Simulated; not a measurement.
# WBr3: one candidate structure, part 2 of 3

Where does WBr3 go from the start given, BiF3 (D0_3) type (Fm-3m, No. 225)?

DFT PBE, scalar-relativistic, plane waves, PAW. Earlier steps stand in the parts before.

## Step 4: Relaxing cell and atoms

input.yaml

```yaml
crystal:
  lattice:
    - [0.0, 3.5486339706, 3.5486339706]
    - [3.5486339706, 0.0, 3.5486339706]
    - [3.5486339706, 3.5486339706, 0.0]
  atoms:
    - { symbol: W, position: [0.0, 0.0, 0.0], spin: 2.89 }
    - { symbol: Br, position: [0.5, 0.5, 0.5] }
    - { symbol: Br, position: [0.25, 0.25, 0.25] }
    - { symbol: Br, position: [0.75, 0.75, 0.75] }
basis:
  ecutwfc: 420
kpoints:
  mp_grid: { grid: [12, 12, 12] }
hamiltonian:
  xc: pbe
scf:
  occupations: { method: gaussian, width: 0.1 }
output:
  forces: true
  stress: true
  eigenvalues: true
  populations: true
magnetization:
  spin_polarized: true
relax:
  adjacent_minimum: "off"
  f_tol: 0.01
  max_steps: 80
  cell: { stress_tol: 0.05 }
```

Started as:

```bash
dft run input.yaml --threads 1 --pin off --max-ram 2560MiB --backend cpu --events-out ev --progress --plain --runs-dir out
```

Standard output:

```text
Warning: RAYON_NUM_THREADS=1 ignored (pool sized by the plan → 1); use --threads N
Engine: dft, x86_64-unknown-linux-gnu
Pseudopotentials: kind: paw
Pseudopotential: W, paw, valence charge 14, recommended cutoff 420 eV (normal), W.paw
Pseudopotential: Br, paw, valence charge 7, recommended cutoff 420 eV (normal), Br.paw
Functional definition: PBE
  parameter kappa = 0.804
  parameter beta = 0.06672455060314922
  exchange = pbe_x(kappa = kappa, mu = beta*pi^2/3)
  correlation = pbe_c(beta = beta)
Crystal: 4 atoms, lattice volume = 89.374 Å³
Basis set: ecut = 420 eV, 1807 PW (Γ), exchange–correlation on 72×72×72 points (8 copies of the dense FFT grid, shifted against one another)
Bands: 23, of which v1, the nominal top of the filled ones, is band 18 counted from 1 (17 counted from 0)
Symmetry: 48 space group operations
Space group: Fm-3m (ITA 225), of the structure as read, at distance tolerance 4.5e-5 Å
Magnetic group: BNS 225.116 (UNI 1618), of the structure as read, at distance tolerance 4.5e-5 Å
k-points: 72 of 1728
Non-local potential: W, projectors of the file, l = 0: 3, l = 1: 2, l = 2: 2, l = 3: 1
Non-local potential: Br, projectors of the file, l = 0: 2, l = 1: 2, l = 2: 2
PAW form: soft (Blöchl's): semilocal exchange-correlation on the pseudo side does not see the compensation charge
PAW one-centre angular grid: W, 590 points (default); XC on 64 Gauss nodes
PAW one-centre angular grid: Br, 110 points (default); XC on 64 Gauss nodes
Initial density: superposition of atomic densities (chi_scale 0.1, normalization cell, long waves kept (reshape's long-wave potential 0.00 eV rms))
Starting moments: Σ|m| = 2.89 μB on 1 of 4 sites
Initial wavefunctions: pseudopotential atomic-orbital guess
Functional: x = pbe(κ = 0.804, μ = 0.2195149727645171), c = pbe(β = 0.06672455060314922)
iter 1 solved again at ethr=1.62e-3 eV; its pass at ethr=3.10e-3 eV (dr2=5.69e-1 eV) is discarded
SCF iter   1: F=—  HF=-18730.102434 eV  |F-HF|=—  |Δ(HF+E_count)|=         —  Δρ=1.96e-2 (↑1.96e-2 ↓1.11e-2)  dr2=5.66e-1  dr2_m=8.55e-2  M=2.909 μB ∫|m|=3.161 μB  β_m=0.30  ethr=1.62e-3  ⟨swp⟩=1.0  Hψ=21480  notcnv=0
Mixer restart at iter 1: flushing history
preconditioner: auto → Kerker (q_TF=auto, 2.334 Å⁻¹)  [metal: Δε(μ)=0.013 eV  Ē_g=8.020 eV  σ=0.100 eV  W_gap=0.08  n_scr=14 (ndim 8)  ℏωp=20.4 eV  f_vac=0.000  D(μ)=2.24/eV (n_scr^D=14)]
spin=Collinear: Kerker preconditioning applied to the charge; magnetization (m = ρ↑ − ρ↓) channel mixes plain (no charge-response kernel on spin).
SCF iter   2: F=—  HF=-18730.100361 eV  |F-HF|=—  |Δ(HF+E_count)|=   2.07e-3  Δρ=1.42e-2 (↑1.42e-2 ↓8.33e-3)  dr2=2.82e-1  dr2_m=4.73e-2  M=2.945 μB ∫|m|=3.206 μB  β_m=0.65  ethr=1.62e-3  ⟨swp⟩=1.3  Hψ=3361  notcnv=0
SCF iter   3: F=—  HF=-18730.169940 eV  |F-HF|=—  |Δ(HF+E_count)|=         —  Δρ=2.87e-3 (↑2.87e-3 ↓2.11e-3)  dr2=6.08e-3  dr2_m=3.61e-3  M=3.000 μB ∫|m|=3.381 μB  β_m=0.65  ethr=8.05e-4  ⟨swp⟩=2.7  Hψ=6048  notcnv=0
Mixer restart at iter 3: flushing history
SCF iter   4: F=—  HF=-18730.175014 eV  |F-HF|=—  |Δ(HF+E_count)|=   5.07e-3  Δρ=1.37e-3 (↑1.37e-3 ↓1.02e-3)  dr2=1.48e-3  dr2_m=7.55e-4  M=3.000 μB ∫|m|=3.396 μB  β_m=0.82  ethr=1.74e-5  ⟨swp⟩=2.8  Hψ=6941  notcnv=0  defer=1
SCF iter   5: F=—  HF=-18730.178179 eV  |F-HF|=—  |Δ(HF+E_count)|=   3.16e-3  Δρ=2.52e-4 (↑2.52e-4 ↓2.00e-4)  dr2=2.29e-4  dr2_m=1.34e-5  M=3.000 μB ∫|m|=3.412 μB  β_m=0.91  ethr=4.21e-6  ⟨swp⟩=2.0  Hψ=5396  notcnv=0  defer=72
SCF iter   6: F=—  HF=-18730.178211 eV  |F-HF|=—  |Δ(HF+E_count)|=   3.25e-5  Δρ=6.34e-5 (↑5.25e-5 ↓6.34e-5)  dr2=1.11e-5  dr2_m=5.36e-7  M=3.000 μB ∫|m|=3.416 μB  β_m=0.96  ethr=6.56e-7  ⟨swp⟩=2.0  Hψ=5186  notcnv=0  defer=72
SCF iter   7: F=—  HF=-18730.178230 eV  |F-HF|=—  |Δ(HF+E_count)|=   1.82e-5  Δρ=1.83e-5 (↑1.80e-5 ↓1.83e-5)  dr2=4.55e-7  dr2_m=1.66e-7  M=3.000 μB ∫|m|=3.416 μB  β_m=0.98  ethr=3.18e-8  ⟨swp⟩=2.0  Hψ=5079  notcnv=0  defer=72
SCF iter   8: F=—  HF=-18730.178230 eV  |F-HF|=—  |Δ(HF+E_count)|=   9.11e-7  Δρ=6.30e-6 (↑6.30e-6 ↓3.07e-6)  dr2=5.93e-8  dr2_m=1.07e-8  M=3.000 μB ∫|m|=3.417 μB  β_m=0.99  ethr=1.30e-9  ⟨swp⟩=2.1  Hψ=5523  notcnv=0  defer=72
SCF iter   9: F=—  HF=-18730.178231 eV  |F-HF|=—  |Δ(HF+E_count)|=   3.09e-8  Δρ=1.40e-6 (↑1.40e-6 ↓1.16e-6)  dr2=6.74e-9  dr2_m=1.93e-10  M=3.000 μB ∫|m|=3.417 μB  β_m=0.99  ethr=1.69e-10  ⟨swp⟩=2.3  Hψ=5606  notcnv=0  defer=72
SCF iter  10: F=-18730.178230 eV  HF=-18730.178231 eV  |F-HF|=1.58e-8  |Δ(HF+E_count)|=   1.00e-8  Δρ=1.71e-6 (↑1.71e-6 ↓1.02e-6)  dr2=1.76e-8  dr2_m=1.53e-10  M=3.000 μB ∫|m|=3.417 μB  ethr=1.93e-11  ⟨swp⟩=4.5  Hψ=11775  notcnv=0
SCF 1 converged in 10 iterations: F = -18730.178230 eV  dr2 = 1.76e-8
relax step   1: F+E_penalty+E_count = -18730.17823050 eV  Δ(F+E_penalty+E_count) = +0.000e0 eV  max|allowed force component| = 1.503e-17 eV/Å  Δτ_max = 0.0000 Å  P = -0.156 GPa  Ω = 89.374 Å³  (10 SCF iters, dr2 threshold 1.00e-7 eV, accepted)
Crystal: 4 atoms, lattice volume = 89.041 Å³
Initial density: handed on by an earlier stage of this run
Starting moments: Σ|m| = 2.89 μB on 1 of 4 sites; this step starts from the density that it was given
Initial wavefunctions: those handed on with the density
iter 1 solved again at ethr=1.28e-7 eV; its pass at ethr=3.10e-3 eV (dr2=4.48e-5 eV) is discarded
SCF iter   1: F=—  HF=-18730.178366 eV  |F-HF|=—  |Δ(HF+E_count)|=         —  Δρ=2.08e-4 (↑1.48e-4 ↓2.08e-4)  dr2=5.16e-5  dr2_m=2.17e-5  M=3.000 μB ∫|m|=3.410 μB  β_m=0.65  ethr=1.28e-7  ⟨swp⟩=3.3  Hψ=19505  notcnv=0
preconditioner: auto → Kerker (q_TF=auto, 2.044 Å⁻¹)  [metal: Δε(μ)=0.028 eV  Ē_g=8.140 eV  σ=0.100 eV  W_gap=0.16  n_scr=14 (ndim 8)  ℏωp=20.4 eV  f_vac=0.000  D(μ)=2.16/eV (n_scr^D=14)]
spin=Collinear: Kerker preconditioning applied to the charge; magnetization (m = ρ↑ − ρ↓) channel mixes plain (no charge-response kernel on spin).
SCF iter   2: F=—  HF=-18730.178379 eV  |F-HF|=—  |Δ(HF+E_count)|=   1.24e-5  Δρ=9.60e-5 (↑6.74e-5 ↓9.60e-5)  dr2=1.82e-5  dr2_m=4.10e-6  M=3.000 μB ∫|m|=3.410 μB  β_m=0.65  ethr=1.28e-7  ⟨swp⟩=1.8  Hψ=4095  notcnv=0
SCF iter   3: F=—  HF=-18730.178374 eV  |F-HF|=—  |Δ(HF+E_count)|=   4.17e-6  Δρ=1.64e-5 (↑1.25e-5 ↓1.64e-5)  dr2=7.33e-7  dr2_m=1.89e-8  M=3.000 μB ∫|m|=3.409 μB  β_m=0.81  ethr=5.21e-8  ⟨swp⟩=2.2  Hψ=4697  notcnv=0
SCF iter   4: F=—  HF=-18730.178377 eV  |F-HF|=—  |Δ(HF+E_count)|=   2.64e-6  Δρ=1.08e-5 (↑1.08e-5 ↓5.78e-6)  dr2=4.36e-7  dr2_m=7.86e-9  M=3.000 μB ∫|m|=3.409 μB  β_m=0.90  ethr=2.09e-9  ⟨swp⟩=2.0  Hψ=5768  notcnv=0
SCF iter   5: F=—  HF=-18730.178378 eV  |F-HF|=—  |Δ(HF+E_count)|=   9.91e-7  Δρ=5.26e-6 (↑5.26e-6 ↓3.90e-6)  dr2=1.63e-7  dr2_m=1.05e-9  M=3.000 μB ∫|m|=3.409 μB  β_m=0.95  ethr=1.25e-9  ⟨swp⟩=2.2  Hψ=5213  notcnv=0
SCF iter   6: F=—  HF=-18730.178378 eV  |F-HF|=—  |Δ(HF+E_count)|=   4.17e-8  Δρ=1.59e-6 (↑1.59e-6 ↓9.16e-7)  dr2=1.56e-8  dr2_m=1.64e-10  M=3.000 μB ∫|m|=3.409 μB  β_m=0.95  ethr=4.65e-10  ⟨swp⟩=2.4  Hψ=5658  notcnv=0
SCF iter   7: F=-18730.178378 eV  HF=-18730.178378 eV  |F-HF|=3.02e-8  |Δ(HF+E_count)|=   2.11e-8  Δρ=2.18e-6 (↑2.18e-6 ↓1.44e-6)  dr2=3.34e-8  dr2_m=1.50e-10  M=3.000 μB ∫|m|=3.409 μB  ethr=4.46e-11  ⟨swp⟩=2.1  Hψ=9957  notcnv=0
SCF 2 converged in 7 iterations: F = -18730.178378 eV  dr2 = 3.34e-8
relax step   2: F+E_penalty+E_count = -18730.17837813 eV  Δ(F+E_penalty+E_count) = -1.476e-4 eV  max|allowed force component| = 1.388e-16 eV/Å  Δτ_max = 0.0000 Å  P = +0.061 GPa  Ω = 89.041 Å³  energy of the carried Pulay correction = +4.710e-5 eV  (7 SCF iters, dr2 threshold 6.11e-8 eV, accepted)
Crystal: 4 atoms, lattice volume = 89.134 Å³
iter 1 solved again at ethr=9.60e-9 eV; its pass at ethr=3.10e-3 eV (dr2=3.36e-6 eV) is discarded
SCF iter   1: F=—  HF=-18730.178382 eV  |F-HF|=—  |Δ(HF+E_count)|=         —  Δρ=5.77e-5 (↑4.13e-5 ↓5.77e-5)  dr2=3.87e-6  dr2_m=1.69e-6  M=3.000 μB ∫|m|=3.411 μB  β_m=0.65  ethr=9.60e-9  ⟨swp⟩=3.3  Hψ=19545  notcnv=0
preconditioner: auto → Kerker (q_TF=auto, 2.043 Å⁻¹)  [metal: Δε(μ)=0.028 eV  Ē_g=8.136 eV  σ=0.100 eV  W_gap=0.16  n_scr=14 (ndim 8)  ℏωp=20.4 eV  f_vac=0.000  D(μ)=2.16/eV (n_scr^D=14)]
spin=Collinear: Kerker preconditioning applied to the charge; magnetization (m = ρ↑ − ρ↓) channel mixes plain (no charge-response kernel on spin).
SCF iter   2: F=—  HF=-18730.178383 eV  |F-HF|=—  |Δ(HF+E_count)|=   9.48e-7  Δρ=2.65e-5 (↑1.88e-5 ↓2.65e-5)  dr2=1.35e-6  dr2_m=3.20e-7  M=3.000 μB ∫|m|=3.411 μB  β_m=0.65  ethr=9.60e-9  ⟨swp⟩=1.7  Hψ=4084  notcnv=0
SCF iter   3: F=—  HF=-18730.178382 eV  |F-HF|=—  |Δ(HF+E_count)|=   2.92e-7  Δρ=4.43e-6 (↑3.42e-6 ↓4.43e-6)  dr2=5.58e-8  dr2_m=1.33e-9  M=3.000 μB ∫|m|=3.411 μB  β_m=0.81  ethr=3.85e-9  ⟨swp⟩=2.2  Hψ=4712  notcnv=0
SCF iter   4: F=—  HF=-18730.178383 eV  |F-HF|=—  |Δ(HF+E_count)|=   1.94e-7  Δρ=3.03e-6 (↑3.03e-6 ↓1.59e-6)  dr2=3.50e-8  dr2_m=6.22e-10  M=3.000 μB ∫|m|=3.411 μB  β_m=0.91  ethr=1.59e-10  ⟨swp⟩=2.1  Hψ=5771  notcnv=0
SCF iter   5: F=—  HF=-18730.178383 eV  |F-HF|=—  |Δ(HF+E_count)|=   7.45e-8  Δρ=1.40e-6 (↑1.40e-6 ↓1.12e-6)  dr2=1.22e-8  dr2_m=8.18e-11  M=3.000 μB ∫|m|=3.411 μB  β_m=0.95  ethr=9.99e-11  ⟨swp⟩=2.2  Hψ=5280  notcnv=0
SCF iter   6: F=—  HF=-18730.178383 eV  |F-HF|=—  |Δ(HF+E_count)|=   1.78e-9  Δρ=4.30e-7 (↑4.30e-7 ↓2.37e-7)  dr2=1.10e-9  dr2_m=1.31e-11  M=3.000 μB ∫|m|=3.411 μB  β_m=0.98  ethr=3.49e-11  ⟨swp⟩=2.3  Hψ=5525  notcnv=0
SCF iter   7: F=-18730.178383 eV  HF=-18730.178383 eV  |F-HF|=2.00e-9  |Δ(HF+E_count)|=   1.59e-9  Δρ=5.63e-7 (↑5.63e-7 ↓3.68e-7)  dr2=2.21e-9  dr2_m=1.02e-11  M=3.000 μB ∫|m|=3.411 μB  ethr=3.14e-12  ⟨swp⟩=1.8  Hψ=9561  notcnv=0
SCF 3 converged in 7 iterations: F = -18730.178383 eV  dr2 = 2.21e-9
relax step   3: F+E_penalty+E_count = -18730.17838268 eV  Δ(F+E_penalty+E_count) = -4.548e-6 eV  max|allowed force component| = 8.327e-17 eV/Å  Δτ_max = 0.0000 Å  P = -0.000 GPa  Ω = 89.134 Å³  energy of the carried Pulay correction = +3.396e-5 eV  (7 SCF iters, dr2 threshold 9.19e-9 eV, accepted)
Initial wavefunctions: pseudopotential atomic-orbital guess (no wavefunctions were taken with the density)
iter 1 solved again at ethr=2.86e-8 eV; its pass at ethr=3.10e-3 eV (dr2=1.00e-5 eV) is discarded
SCF iter   1: F=—  HF=-18730.178351 eV  |F-HF|=—  |Δ(HF+E_count)|=         —  Δρ=1.60e-6 (↑1.39e-6 ↓1.60e-6)  dr2=1.14e-9  dr2_m=6.54e-11  M=3.000 μB ∫|m|=3.411 μB  β_m=0.65  ethr=2.86e-8  ⟨swp⟩=4.3  Hψ=29676  notcnv=0
preconditioner: auto → Kerker (q_TF=auto, 2.043 Å⁻¹)  [metal: Δε(μ)=0.028 eV  Ē_g=8.135 eV  σ=0.100 eV  W_gap=0.16  n_scr=14 (ndim 8)  ℏωp=20.4 eV  f_vac=0.000  D(μ)=2.16/eV (n_scr^D=14)]
spin=Collinear: Kerker preconditioning applied to the charge; magnetization (m = ρ↑ − ρ↓) channel mixes plain (no charge-response kernel on spin).
SCF iter   2: F=—  HF=-18730.178351 eV  |F-HF|=—  |Δ(HF+E_count)|=   3.99e-7  Δρ=6.04e-7 (↑5.34e-7 ↓6.04e-7)  dr2=2.24e-10  dr2_m=9.93e-12  M=3.000 μB ∫|m|=3.411 μB  β_m=0.65  ethr=3.26e-12  ⟨swp⟩=4.1  Hψ=8371  notcnv=0
SCF iter   3: F=—  HF=-18730.178351 eV  |F-HF|=—  |Δ(HF+E_count)|=  4.00e-10  Δρ=9.03e-8 (↑9.03e-8 ↓7.77e-8)  dr2=4.00e-11  dr2_m=3.77e-13  M=3.000 μB ∫|m|=3.411 μB  β_m=0.74  ethr=1.00e-12  ⟨swp⟩=2.2  Hψ=5271  notcnv=0
SCF iter   4: F=—  HF=-18730.178351 eV  |F-HF|=—  |Δ(HF+E_count)|=    0.00e0  Δρ=3.56e-8 (↑3.56e-8 ↓3.12e-8)  dr2=7.94e-12  dr2_m=1.57e-13  M=3.000 μB ∫|m|=3.411 μB  β_m=0.87  ethr=1.00e-12  ⟨swp⟩=1.0  Hψ=3317  notcnv=0
SCF iter   5: F=-18730.178351 eV  HF=-18730.178351 eV  |F-HF|=2.55e-11  |Δ(HF+E_count)|=  3.64e-12  Δρ=6.52e-8 (↑6.52e-8 ↓3.53e-8)  dr2=2.24e-11  dr2_m=2.23e-13  M=3.000 μB ∫|m|=3.411 μB  ethr=1.00e-12  ⟨swp⟩=3.5  Hψ=11655  notcnv=0
SCF 4 converged in 5 iterations: F = -18730.178351 eV  dr2 = 2.24e-11
relax step   4: F+E_penalty+E_count = -18730.17835090 eV  Δ(F+E_penalty+E_count) = +3.178e-5 eV  max|allowed force component| = 7.633e-17 eV/Å  Δτ_max = 0.0000 Å  P = -0.000 GPa  Ω = 89.134 Å³  stress off target by 2.89e-5 GPa  SCF on the basis re-selected at this cell (its energy is not comparable with the rows above)  (5 SCF iters)
basis re-selected at this cell: Δ(F+E_penalty+E_count) = +3.178e-5 eV, ΔP = +0.000 GPa vs the last step (what re-selecting the basis moved, of the pressure what is left beyond the Pulay correction that the steps carried, after the strain that the cell walked since its last selection, with what the two solves' SCF thresholds leave and, on support functions, any second-order correction that the steps lacked; it is no measure of the basis error at this ecutwfc). This SCF's stress stands 2.89e-5 GPa from its target on what of the cell is left free (relax.cell.stress_tol is 5.00e-2 GPa) and its largest allowed force component is 7.63e-17 eV/Å (relax.f_tol is 1.00e-2 eV/Å): within both
SCF converged after 5 iterations
Magnetization: 3.0000 μB (19.0000 up, 16.0000 down)
Absolute magnetization: 3.4100 μB (∫|ρ↑−ρ↓|, with the PAW one-centre terms)
Spin contamination: 0.1263 ħ² per cell (⟨S²⟩ above its minimum at these occupations)
Per-site moments (μB) at R_I (Å): [(2.624735327444397, 1.266557911581779), (0.01803357745728604, 1.2665579115817784), (-0.09547324686981269, 1.2665579115817793), (-0.09547324686981222, 1.2665579115817784)]
Free energy (F): -18730.178351 eV
Harris-Foulkes:  -18730.178351 eV  (|F-HF|=2.55e-11)
Internal energy: -18730.167560 eV  (E = F + TS)
E sigma→0 (E₀):  -18730.172955 eV
Entropy (-TS):   -0.010791 eV (-2.698 meV/atom)
Fermi energy:    9.670030 eV
--- Per-component energies (eV) ---
  E_band       = -208.115966
  E_kinetic    = 845.666195
  E_local      = -1498.800035  (includes V_loc(G=0)·N_el)
  E_nonlocal   = 216.144728
  E_hartree    = 466.994264
  E_xc         = -1054.600559
  E_vxc        = -542.470862  (∫ρ·V_xc dr)
  E_paw        = -15304.718321  (= ΣΔE_a)
  E_vpaw       = -162.644357  (= ΣTr[D̂ρ^β])
  E_aug_tail   = -0.000046  (compensation charges beyond the density's cutoff)
  E_ewald      = -2400.853787
  E_smearing   = -0.010791  (= −TS)
  E_closure    = 0.000000  (closes the sum)
  Σ components = -18730.178351   (vs F -18730.178351, Δ=0.00e0)
--- Forces (eV/Å), atoms counted from 1 ---
  atom   1  W     -0.00000000     0.00000000    -0.00000000
  atom   2  Br     0.00000000     0.00000000    -0.00000000
  atom   3  Br     0.00000000     0.00000000     0.00000000
  atom   4  Br    -0.00000000    -0.00000000    -0.00000000
  max |Σ_I F_I| component: 1.39e-17 eV/Å
--- Stress (GPa, compression-positive) ---
       -0.000029       0.000000       0.000000
        0.000000      -0.000029       0.000000
        0.000000       0.000000      -0.000029
  P = ⅓ Tr σ = -0.0000 GPa (-0.000 kbar)
--- Band table (eV; the first three rows and the last of 144) ---
  k-point 0 ↑: bands = ["-65.7482", "-30.1331", "-30.1331", "-30.1331", "-7.3784", "-5.6175", "-4.1116", "4.1128", "4.1128", "4.1128", "5.5453", "5.5453", "5.5453", "7.7252", "7.7252", "7.7252", "7.8223", "7.8223", "9.1344", "10.2794", "10.2794", "10.2794", "15.9408"]
  k-point 1 ↑: bands = ["-65.7482", "-30.1332", "-30.1331", "-30.1331", "-7.3432", "-5.6395", "-4.1461", "4.0689", "4.1108", "4.1108", "5.5034", "5.5034", "5.7547", "7.2551", "7.6971", "7.6971", "7.9307", "7.9307", "9.5387", "10.2910", "10.2910", "10.4021", "15.6842"]
  k-point 2 ↑: bands = ["-65.7482", "-30.1335", "-30.1332", "-30.1332", "-7.2401", "-5.7037", "-4.2432", "4.0339", "4.0989", "4.0989", "5.4204", "5.4204", "5.9544", "6.9052", "7.6148", "7.6148", "8.2066", "8.2066", "9.7826", "10.3283", "10.3283", "10.8562", "15.2691"]
  k-point 71 ↓: bands = ["-64.5279", "-28.4831", "-28.4831", "-28.4826", "-6.2922", "-6.2922", "-5.0952", "2.7969", "4.5123", "4.5123", "4.8094", "6.6183", "7.0890", "7.9596", "8.2222", "8.2222", "10.6661", "10.9607", "10.9607", "11.0919", "11.1617", "12.4325", "15.9639"]
--- Relaxed structure (3 steps of the walk, 3 accepted, 1 SCFs on fresh bases) ---
  F+E_penalty+E_count = -18730.17835090 eV   max|allowed force component| = 7.633e-17 eV/Å   (the final SCF, on the basis selected at the relaxed cell)
  cell:  # Å, volume = 89.1336 Å³
    - [-1.5286116098686772e-34, 3.5454426724654087, 3.5454426724654087]
    - [3.5454426724654087, -3.057223219737354e-34, 3.5454426724654087]
    - [3.5454426724654087, 3.5454426724654087, -1.5286116098686767e-34]
  atoms:
    - { symbol: W, position: [-8.621401894608076e-36, -1.3850776814288375e-35, -1.0882753211226573e-35] }
    - { symbol: Br, position: [0.5, 0.5, 0.5] }
    - { symbol: Br, position: [0.25, 0.25, 0.25] }
    - { symbol: Br, position: [0.7499999999999999, 0.7499999999999999, 0.7499999999999999] }
--- Löwdin populations: 4 sites ---
  site symbol       q [e]    m [muB]
     0      W     13.2183     3.1692
     1     Br      7.3778     0.0172
     2     Br      7.0785    -0.1139
     3     Br      7.0785    -0.1139
  spilling = 0.007058 (of n_electrons = 35.000000)
```

Run time: 63 s. Hardware: 1 thread of Intel Xeon Platinum 8488C (Sapphire Rapids), shared host; peak memory 0.58 GiB.

Step by step:

| step | E - E(step 1) (eV/cell) | largest force component (eV/Å) | pressure (GPa) | volume (Å³) |
| --- | --- | --- | --- | --- |
| 1 | 0.0000 | 0.0000 | -0.16 | 89.37 |
| 2 | -0.0001 | 0.0000 | 0.06 | 89.04 |
| 3 | -0.0002 | 0.0000 | 0.00 | 89.13 |
| 4 | -0.0001 | 0.0000 | 0.00 | 89.13 |

Step 1 is the start. Step 4 repeats the geometry before it on a plane-wave basis chosen anew for that cell, so its energy need not be comparable with the rows above.

Lengths and angles in the start's conventional setting:

|  | before | after | change |
| --- | --- | --- | --- |
| a (Å) | 7.097 | 7.091 | -0.1 % |
| b (Å) | 7.097 | 7.091 | -0.1 % |
| c (Å) | 7.097 | 7.091 | -0.1 % |
| volume (Å³/atom) | 22.34 | 22.28 | -0.3 % |
| shortest distance (Å) | 3.073 | 3.070 | -0.1 % |
| space group (0.01 Å) | Fm-3m | Fm-3m | same |

The run keeps the 48 symmetry operations of the start, so it could not have lowered the symmetry.

Site by site:

```tsv
atom	moment in the atom's sphere (μB)	Löwdin electrons
W1	2.62	13.22
Br2	0.02	7.38
Br3	-0.10	7.08
Br4	-0.10	7.08
```

The Löwdin counts miss 0.25 of the 35 electrons, which the atomic orbitals do not span, so they are no charges.

(Part 2 of 3 ends here.)
